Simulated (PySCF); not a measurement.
# triplet ICl at 6 levels

Wanted: a comparison of 6 runs (UHF/STO-3G, UHF/3-21G, UCAM-B3LYP/def2-TZVP, UM06-2X/def2-TZVP, UPBE/def2-TZVP, UTPSS/def2-TZVP) of triplet ICl. Input form: a Python script.

The results are computed with PySCF 2.14.0.

4 further runs of the same task are left out: 4 set aside as unsound or not needed.

## 1. The structure to begin with

The species is ICl (2 atoms), meant as a triplet with charge 0. As SMILES of the parent species, `ClI`. The shape is that of a PBE0-D4/def2-TZVP optimisation. That shape belongs to the parent species and isn't relaxed for this state.

Bond lengths: Cl1–I2 2.312 Å.

## 2. A single-point energy at UHF/STO-3G (run 1)

input.py

```python
from pyscf import gto, scf

system = gto.M(
    atom='Cl -0.000000 0.000000 -0.002580; I 0.000000 -0.000000 2.309100',
    verbose=3,
    basis='sto-3g',
    max_memory=1860,
    charge=0,
    spin=2,
)

mf = scf.UHF(system)
mf.conv_tol = 1e-10
mf.kernel()
if not mf.converged:
    mf = mf.newton().run(mf.mo_coeff, mf.mo_occ)

e_final = mf.e_tot
print('Final energy', e_final)
```

The run is started by

```sh
$ OMP_NUM_THREADS=1 python input.py
```

The program printed:

```text
converged SCF energy = -7305.15339151184  <S^2> = 2  2S+1 = 3
Final energy -7305.153391511835
```

Wall time 0.95 s (1 thread of Intel Xeon Platinum 8259CL at 2.50GHz (Skylake/Cascade Lake), shared host); peak memory 0.12 GiB.

## 3. The energy at UHF/3-21G (run 2)

job.py

```python
from pyscf import gto, scf

mol = gto.M(
    atom=[
    ('Cl', (-0.000000, 0.000000, -0.002580)),
    ('I', (0.000000, -0.000000, 2.309100)),
],
    verbose=3,
    max_memory=1860,
    spin=2,
    basis='3-21g',
    charge=0,
)

myscf = scf.UHF(mol)
myscf.conv_tol = 1e-10
myscf.kernel()
if not myscf.converged:
    myscf = myscf.newton().run(myscf.mo_coeff, myscf.mo_occ)

etot = myscf.e_tot
print('E(%s) = %.9f' % ('HF', etot))
```

The run is started by

```sh
$ OMP_NUM_THREADS=1 python job.py
```

The program printed:

```text
WARN: HOMO -0.144764059867516 >= LUMO -0.335730356302941

converged SCF energy = -7344.5021578637  <S^2> = 2.0057516  2S+1 = 3.003832
E(HF) = -7344.502157864
```

It took 1 s on 1 thread of Intel Xeon Platinum 8259CL at 2.50GHz (Skylake/Cascade Lake), shared host; peak memory 0.12 GiB.

Runs 3 to 5 aren't shown in full; the table further down has their settings and results.

## 4. The energy at UTPSS/def2-TZVP (core potential) (run 6)

calc.py

```python
from pyscf import gto, dft

mol = gto.M(
    atom='''
Cl     0.000000     0.000000    -0.004875
I      0.000000     0.000000     4.363567
''',
    unit='bohr',
    max_memory=1860,
    spin=2,
    basis='def2-tzvp',
    verbose=3,
    ecp={'I': 'def2-svp'},
)

ks = dft.UKS(mol)
ks.xc = 'tpss'
ks.grids.level = 5
ks.conv_tol = 1e-10
ks.kernel()
if not ks.converged:
    ks = ks.newton().run(ks.mo_coeff, ks.mo_occ)

energy = ks.e_tot
print(f'total energy: {energy:.8f} hartree')
```

The run is started by

```sh
$ OMP_NUM_THREADS=1 python calc.py
```

The program printed:

```text
WARN: HOMO -0.669026299328609 >= LUMO -0.682371277487013

WARN: HOMO -0.0616991653228897 >= LUMO -0.0646136781001139

WARN: HOMO -0.149351018626277 >= LUMO -0.196203296757243

WARN: HOMO -0.161276145384343 >= LUMO -0.215038758378565

WARN: HOMO -0.175109151925932 >= LUMO -0.240173626132628

WARN: HOMO -0.170502457779261 >= LUMO -0.234707711487235

WARN: HOMO -0.169192007655462 >= LUMO -0.232522091735806

WARN: HOMO -0.169648440382404 >= LUMO -0.232652875371594

WARN: HOMO -0.169764716855143 >= LUMO -0.232656409472466

WARN: HOMO -0.169632054599844 >= LUMO -0.232552960325586

WARN: HOMO -0.169662404416004 >= LUMO -0.232588956906414

WARN: HOMO -0.169651573204605 >= LUMO -0.232578190052576

WARN: HOMO -0.16965157814399 >= LUMO -0.232578713351336

WARN: HOMO -0.169651894302254 >= LUMO -0.232579169377557

WARN: HOMO -0.169651805050916 >= LUMO -0.232578956893563

converged SCF energy = -757.751832662637  <S^2> = 2.0030969  2S+1 = 3.0020639
total energy: -757.75183266 hartree
```

It took 27 s on 1 thread of Intel Xeon Platinum 8259CL at 2.50GHz (Skylake/Cascade Lake), shared host; peak memory 0.45 GiB.

## 5. The series

```csv
run,level,core potential,integration grid,energy (Eh),dipole moment (D),HOMO energy (eV),LUMO energy (eV),wall time
1,UHF/STO-3G,–,–,-7305.153392,3.07,-5.24,0.61,0.95 s
2,UHF/3-21G,–,–,-7344.502158,3.26,-8.48,-2.28,1 s
3,UCAM-B3LYP/def2-TZVP (core potential),def2-svp,5,-757.852058,1.49,-6.87,-4.56,32 s
4,UM06-2X/def2-TZVP (core potential),def2-svp,5,-757.742861,2.09,-6.69,-4.29,27 s
5,UPBE/def2-TZVP (core potential),def2-svp,5,-757.645297,1.03,-4.55,–,17 s
6,UTPSS/def2-TZVP (core potential),def2-svp,5,-757.751833,1.06,-4.62,–,27 s
```

## 6. Outcome

| quantity | value |
| --- | --- |
| run 6: total energy | -757.75183 Eh |
| run 6: dipole moment | 1.06 D |
| run 6: HOMO energy (highest over α and β) | -4.62 eV |
| run 6: ⟨S²⟩ | 2.003 |

In words: The dipole moment (its size) runs from 1.03 D (UPBE/def2-TZVP) to 3.26 D (UHF/3-21G). The two ends differ in method and basis and core potential. Totals of different functionals can't be ranked against each other. Some runs of one species differ in core potentials or relativity; totals across that change don't compare. In run 1 the basis is minimal, so the values are rough. In runs 1, 2 relativity is left out where basis or elements ask for it. All runs together took 1.8 min, the longest 32 s.
